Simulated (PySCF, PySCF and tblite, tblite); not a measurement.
# C₆H₁₂O: a path driven as ring inversion, and NMR exchange, part 3 of 3

PySCF and tblite. Atoms count from 0. Earlier steps stand in the parts before.

## 17. Shieldings, end: PBE0/6-311G**

Job settings and geometry (Å):

```
{"job": {"kind": "nmr", "xc": "PBE0", "basis": "6-311G**", "pop": false}, "charge": 0, "multiplicity": 1}
O      2.059912     0.206418     0.829770
C      1.365257    -0.058279    -0.368367
C      0.521839    -1.337867    -0.276356
C     -0.693630    -1.154155     0.630307
C     -1.550625     0.013782     0.151041
C     -0.725907     1.296816     0.108355
C      0.488796     1.125472    -0.801620
H      1.408697     0.343460     1.526926
H      2.159267    -0.205720    -1.109971
H      0.188214    -1.605093    -1.280686
H      1.149788    -2.147701     0.100187
H     -1.283871    -2.072844     0.634991
H     -0.368534    -0.972782     1.658672
H     -2.409122     0.143367     0.813603
H     -1.929393    -0.204391    -0.850132
H     -1.339197     2.122673    -0.257933
H     -0.401250     1.557982     1.119489
H      0.153160     0.950564    -1.825380
H      1.094104     2.033966    -0.792455
```

Output:

```text
coarse grid: 15048 points
cycle   1  E = -310.7093302904  dE =  8.300e-01  |g| = 6.912e-01  |ddm| = 3.254e+00
cycle   2  E = -310.6433159876  dE =  6.601e-02  |g| = 9.308e-01  |ddm| = 1.360e+00
cycle   3  E = -310.8076610391  dE = -1.643e-01  |g| = 7.972e-02  |ddm| = 8.527e-01
cycle   4  E = -310.8086169151  dE = -9.559e-04  |g| = 3.919e-02  |ddm| = 8.200e-02
cycle   5  E = -310.8089447619  dE = -3.278e-04  |g| = 9.533e-03  |ddm| = 3.839e-02
cycle   6  E = -310.8089643668  dE = -1.960e-05  |g| = 1.356e-03  |ddm| = 1.035e-02
cycle   7  E = -310.8089647510  dE = -3.842e-07  |g| = 4.839e-04  |ddm| = 1.486e-03
final grid: 142920 points
cycle   8  E = -310.8068731932  dE = -7.232e-05  |g| = 1.025e-02  |ddm| = 4.887e-02
cycle   9  E = -310.8068531935  dE =  2.000e-05  |g| = 1.420e-02  |ddm| = 1.826e-02
cycle  10  E = -310.8068958049  dE = -4.261e-05  |g| = 1.120e-03  |ddm| = 1.116e-02
cycle  11  E = -310.8068960199  dE = -2.150e-07  |g| = 3.677e-04  |ddm| = 1.187e-03
cycle  12  E = -310.8068960461  dE = -2.614e-08  |g| = 9.592e-05  |ddm| = 3.463e-04
cycle  13  E = -310.8068960479  dE = -1.877e-09  |g| = 8.561e-06  |ddm| = 8.947e-05
cycle  14  E = -310.8068960480  dE = -1.432e-11  |g| = 3.270e-06  |ddm| = 1.110e-05
converged SCF energy = -310.8068960480

GIAO shielding tensors (ppm)
atom      isotropic    diamagn.    paramagn.     s11        s22        s33       span
  0 O      287.812     385.315     -97.503    258.295    294.106    311.036     52.741
  1 C      121.675     242.895    -121.220     97.888    110.648    156.489     58.600
  2 C      153.744     243.679     -89.935    143.962    153.307    163.962     20.000
  3 C      166.199     243.876     -77.677    154.621    163.457    180.520     25.899
  4 C      160.191     243.205     -83.013    156.548    159.999    164.027      7.479
  5 C      166.214     243.872     -77.658    154.653    163.490    180.499     25.846
  6 C      153.737     243.688     -89.951    143.990    153.294    163.927     19.937
  7 H       30.934      32.497      -1.563     22.665     30.255     39.884     17.218
  8 H       28.023      29.923      -1.899     24.459     26.864     32.747      8.287
  9 H       30.551      30.549       0.002     27.265     28.409     35.979      8.713
 10 H       30.151      29.910       0.241     25.984     28.130     36.340     10.356
 11 H       30.401      29.819       0.583     25.410     28.211     37.583     12.173
 12 H       30.649      30.828      -0.179     27.411     29.130     35.406      7.995
 13 H       30.297      29.844       0.454     25.624     28.232     37.036     11.411
 14 H       30.803      30.263       0.540     27.099     28.887     36.423      9.324
 15 H       30.404      29.816       0.588     25.411     28.211     37.588     12.177
 16 H       30.649      30.821      -0.172     27.414     29.131     35.404      7.990
 17 H       30.555      30.551       0.004     27.274     28.411     35.978      8.704
 18 H       30.151      29.908       0.243     25.981     28.132     36.340     10.359
```

It took 44 s on 1 thread of Arm Neoverse N1, shared host; peak memory 0.91 GiB.

In short: HOMO -7.42 eV, LUMO 1.10 eV; dipole 1.75 D.

## 18. Single-point energy, minimum 1: PBE0/6-311G**

Job settings and geometry (Å):

```
{"job": {"kind": "sp", "xc": "PBE0", "basis": "6-311G**", "pop": false}, "charge": 0, "multiplicity": 1}
O      2.497657     0.297689     0.159634
C      1.318126    -0.140304    -0.481195
C      0.580040    -1.192866     0.363456
C     -0.892035    -1.259930    -0.026367
C     -1.610854     0.044976     0.340734
C     -0.660789     1.246943     0.269024
C      0.383617     1.036545    -0.822121
H      2.250673     0.727714     0.986707
H      1.676642    -0.595518    -1.410361
H      1.057141    -2.165068     0.234363
H      0.662961    -0.927215     1.420895
H     -0.960582    -1.437456    -1.101189
H     -1.372912    -2.100957     0.475600
H     -2.020684    -0.027627     1.350002
H     -2.449555     0.195783    -0.340953
H     -1.228621     2.157603     0.071182
H     -0.158588     1.384203     1.229779
H     -0.121772     0.843396    -1.769013
H      0.993654     1.933219    -0.948870
```

Output:

```text
coarse grid: 15048 points
cycle   1  E = -310.6994883413  dE =  8.210e-01  |g| = 6.942e-01  |ddm| = 3.312e+00
cycle   2  E = -310.6374946015  dE =  6.199e-02  |g| = 9.230e-01  |ddm| = 1.362e+00
cycle   3  E = -310.7984986673  dE = -1.610e-01  |g| = 7.385e-02  |ddm| = 8.405e-01
cycle   4  E = -310.7992445568  dE = -7.459e-04  |g| = 4.029e-02  |ddm| = 7.686e-02
cycle   5  E = -310.7995947984  dE = -3.502e-04  |g| = 8.514e-03  |ddm| = 3.853e-02
cycle   6  E = -310.7996105070  dE = -1.571e-05  |g| = 1.282e-03  |ddm| = 9.579e-03
cycle   7  E = -310.7996108577  dE = -3.507e-07  |g| = 4.206e-04  |ddm| = 1.460e-03
final grid: 142920 points
cycle   8  E = -310.7977079668  dE = -6.652e-05  |g| = 1.051e-02  |ddm| = 5.313e-02
cycle   9  E = -310.7976857025  dE =  2.226e-05  |g| = 1.468e-02  |ddm| = 1.881e-02
cycle  10  E = -310.7977325499  dE = -4.685e-05  |g| = 1.136e-03  |ddm| = 1.162e-02
cycle  11  E = -310.7977327685  dE = -2.186e-07  |g| = 3.793e-04  |ddm| = 1.169e-03
cycle  12  E = -310.7977327953  dE = -2.680e-08  |g| = 8.612e-05  |ddm| = 3.503e-04
cycle  13  E = -310.7977327968  dE = -1.510e-09  |g| = 9.919e-06  |ddm| = 8.943e-05
cycle  14  E = -310.7977327968  dE = -1.785e-11  |g| = 3.838e-06  |ddm| = 1.350e-05
converged SCF energy = -310.7977327968
```

Run time: 23 s. Hardware: 1 thread of Arm Neoverse N1, shared host; peak memory 0.67 GiB.

This run: HOMO -7.38 eV, LUMO 1.13 eV; dipole 1.70 D.

Single-point energy, saddle of leg 2: PBE0/6-311G**:

Job settings and geometry (Å):

```
{"job": {"kind": "sp", "xc": "PBE0", "basis": "6-311G**", "pop": false}, "charge": 0, "multiplicity": 1}
O      2.527605     0.192717     0.036599
C      1.270128    -0.065194    -0.562494
C      0.609469    -1.281957     0.137360
C     -0.897948    -1.242715     0.462294
C     -1.620365     0.005301    -0.031167
C     -0.778626     1.231192     0.290960
C      0.431604     1.228512    -0.631626
H      2.377342     0.492618     0.940883
H      1.537704    -0.351632    -1.584486
H      0.818138    -2.160496    -0.473599
H      1.156409    -1.430173     1.072029
H     -1.382145    -2.127151     0.045292
H     -1.021196    -1.293964     1.546722
H     -2.599551     0.066083     0.447531
H     -1.777301    -0.046803    -1.110487
H     -1.350729     2.147510     0.133628
H     -0.472530     1.202080     1.339267
H      0.078120     1.366957    -1.655250
H      1.093873     2.067117    -0.403457
```

Output:

```text
coarse grid: 15048 points
cycle   1  E = -310.6898021246  dE =  8.076e-01  |g| = 6.990e-01  |ddm| = 3.264e+00
cycle   2  E = -310.6254704279  dE =  6.433e-02  |g| = 9.340e-01  |ddm| = 1.323e+00
cycle   3  E = -310.7897139491  dE = -1.642e-01  |g| = 7.655e-02  |ddm| = 8.128e-01
cycle   4  E = -310.7905383820  dE = -8.244e-04  |g| = 4.088e-02  |ddm| = 7.925e-02
cycle   5  E = -310.7909040091  dE = -3.656e-04  |g| = 8.213e-03  |ddm| = 3.795e-02
cycle   6  E = -310.7909187237  dE = -1.471e-05  |g| = 1.230e-03  |ddm| = 9.271e-03
cycle   7  E = -310.7909190398  dE = -3.161e-07  |g| = 4.202e-04  |ddm| = 1.381e-03
final grid: 142920 points
cycle   8  E = -310.7883437908  dE = -6.251e-05  |g| = 1.013e-02  |ddm| = 4.466e-02
cycle   9  E = -310.7883233263  dE =  2.046e-05  |g| = 1.415e-02  |ddm| = 1.755e-02
cycle  10  E = -310.7883659719  dE = -4.265e-05  |g| = 1.073e-03  |ddm| = 1.077e-02
cycle  11  E = -310.7883661645  dE = -1.926e-07  |g| = 3.627e-04  |ddm| = 1.077e-03
cycle  12  E = -310.7883661903  dE = -2.578e-08  |g| = 7.749e-05  |ddm| = 3.386e-04
cycle  13  E = -310.7883661916  dE = -1.228e-09  |g| = 9.261e-06  |ddm| = 7.956e-05
cycle  14  E = -310.7883661916  dE = -1.648e-11  |g| = 3.525e-06  |ddm| = 1.254e-05
converged SCF energy = -310.7883661916
```

Run time: 23 s. Hardware: 1 thread of Arm Neoverse N1, shared host; peak memory 0.67 GiB.

In short: HOMO -7.35 eV, LUMO 1.04 eV; dipole 1.69 D.

## 19. Second level: PBE0/6-311G** + D3(BJ)

Job settings and geometry (Å):

```
{"job": {"smiles": "OC1CCCCC1", "charge": 0, "mult": 1, "motion": "ring", "what": "6-membered ring", "atoms": [1, 2, 3, 4, 5, 6], "ring": [1, 2, 3, 4, 5, 6], "study": "path", "level": {"kind": "nmr", "xc": "PBE0", "basis": "6-311G**", "wide": true}, "fields": [80, 90, 800], "first": 4, "seed": 272, "kind": "pathvar"}, "charge": 0, "multiplicity": 1}
O      2.600265    -0.033496    -0.479473
C      1.192087    -0.082562    -0.565493
C      0.607162    -1.204055     0.298318
C     -0.908860    -1.269728     0.141248
C     -1.545244     0.065933     0.515049
C     -0.965144     1.189339    -0.339335
C      0.550802     1.254511    -0.182138
H      2.843077     0.150421     0.435444
H      0.990237    -0.293616    -1.621476
H      1.061769    -2.154053     0.010728
H      0.859292    -1.013942     1.346256
H     -1.153421    -1.509761    -0.895818
H     -1.310503    -2.064620     0.773015
H     -1.353826     0.276225     1.570066
H     -2.626931     0.014086     0.376052
H     -1.211344     1.010048    -1.388188
H     -1.406822     2.145036    -0.049906
H      0.965674     2.045420    -0.809877
H      0.801926     1.484064     0.858066
```

Output:

```text
stationary points (kcal/mol above the start)
  n  kind          group   xTB      DFT    lowest mode
  0  minimum      Cs       0.00     0.00     151.6
  1  saddle       C1      10.48    11.83    -208.0
  2  intermediate C1       5.09     6.42      79.8
  3  saddle       C1      10.28    12.49    -165.4
  4  minimum      Cs       0.96     0.56     149.6

GFN2-xTB energies: T/K, barrier G, reaction G (kcal/mol), k forward, k back (1/s)
 150.00    10.35     1.01    0.00311     0.0932
 200.00    10.35     1.02       22.6        295
 250.00    10.39     1.03   4.63e+03   3.68e+04
 298.15    10.44     1.04   1.42e+05   8.23e+05
 350.00    10.52     1.05   1.96e+06    8.9e+06
 400.00    10.63     1.06   1.28e+07   4.89e+07
 500.00    10.88     1.09   1.74e+08   5.22e+08

PBE0/pcSseg-1 + D3(BJ), IEF-PCM chloroform energies: T/K, barrier G, reaction G (kcal/mol), k forward, k back (1/s)
 150.00    12.50     0.67   3.49e-06   3.26e-05
 200.00    12.53     0.67      0.146      0.792
 250.00    12.59     0.68         84        331
 298.15    12.68     0.69   5.01e+03   1.61e+04
 350.00    12.79     0.70   1.15e+05   3.15e+05
 400.00    12.92     0.72   1.07e+06   2.65e+06
 500.00    13.24     0.74   2.42e+07   5.11e+07

PBE0/6-311G** + D3(BJ) energies: T/K, barrier G, reaction G (kcal/mol), k forward, k back (1/s)
 150.00    12.44     0.61   4.32e-06   3.29e-05
 200.00    12.47     0.61      0.172      0.803
 250.00    12.53     0.62       96.4        337
 298.15    12.62     0.63   5.63e+03   1.64e+04
 350.00    12.73     0.64   1.27e+05    3.2e+05
 400.00    12.86     0.66   1.18e+06   2.69e+06
 500.00    13.18     0.68   2.61e+07   5.18e+07
```

Run time: 6.1 min. Hardware: 1 thread of Arm Neoverse N1, shared host; peak memory 1 GiB. This counts the runs that the step sums up.

Barriers by level (kcal/mol; entropies in cal/(mol K)). Zero-point and thermal terms come from xTB in every row. ΔG‡ leaves symmetry out; the rate counts equivalent paths (a factor of 2) and all 2 saddles; effective ΔG‡, where given, is the barrier that would give that rate by Eyring's equation alone:

| level | ΔE‡ | with zero-point | ΔH‡ | ΔS‡ | ΔG‡ (298 K) | ΔE of reaction | k at 298 K (1/s) | effective ΔG‡ |
| --- | --- | --- | --- | --- | --- | --- | --- | --- |
| GFN2-xTB | 10.48 | 10.48 | 10.27 | -0.6 | 10.44 | 0.97 | 1.4e+05 | 10.42 |
| PBE0/pcSseg-1 + D3(BJ), IEF-PCM chloroform | 12.55 | 12.58 | 12.31 | -1.2 | 12.68 | 0.62 | 5e+03 | 12.41 |
| PBE0/6-311G** + D3(BJ) | 12.49 | 12.52 | 12.25 | -1.2 | 12.62 | 0.56 | 5.6e+03 | 12.34 |

## 20. Summary of results

What follows sums up all 3 parts.

| quantity | value |
| --- | --- |
| barrier (PBE0/pcSseg-1 + D3(BJ), IEF-PCM chloroform) | ΔE‡ 12.6, ΔG‡(298 K) 12.7 kcal/mol |
| barrier (GFN2-xTB) | ΔE‡ 10.5 kcal/mol |
| rate at 298 K | 5e+03 s⁻¹ |
| end of the path | 0.6 kcal/mol from the start |

The barrier is 12.6 kcal/mol at the DFT level (xTB: 10.5); with thermal terms and the count of paths the DFT value gives a rate of 5e+03 s⁻¹ at 298 K. An error of 1.4 kcal/mol changes that rate tenfold. It was not proven that each saddle links the two ends.
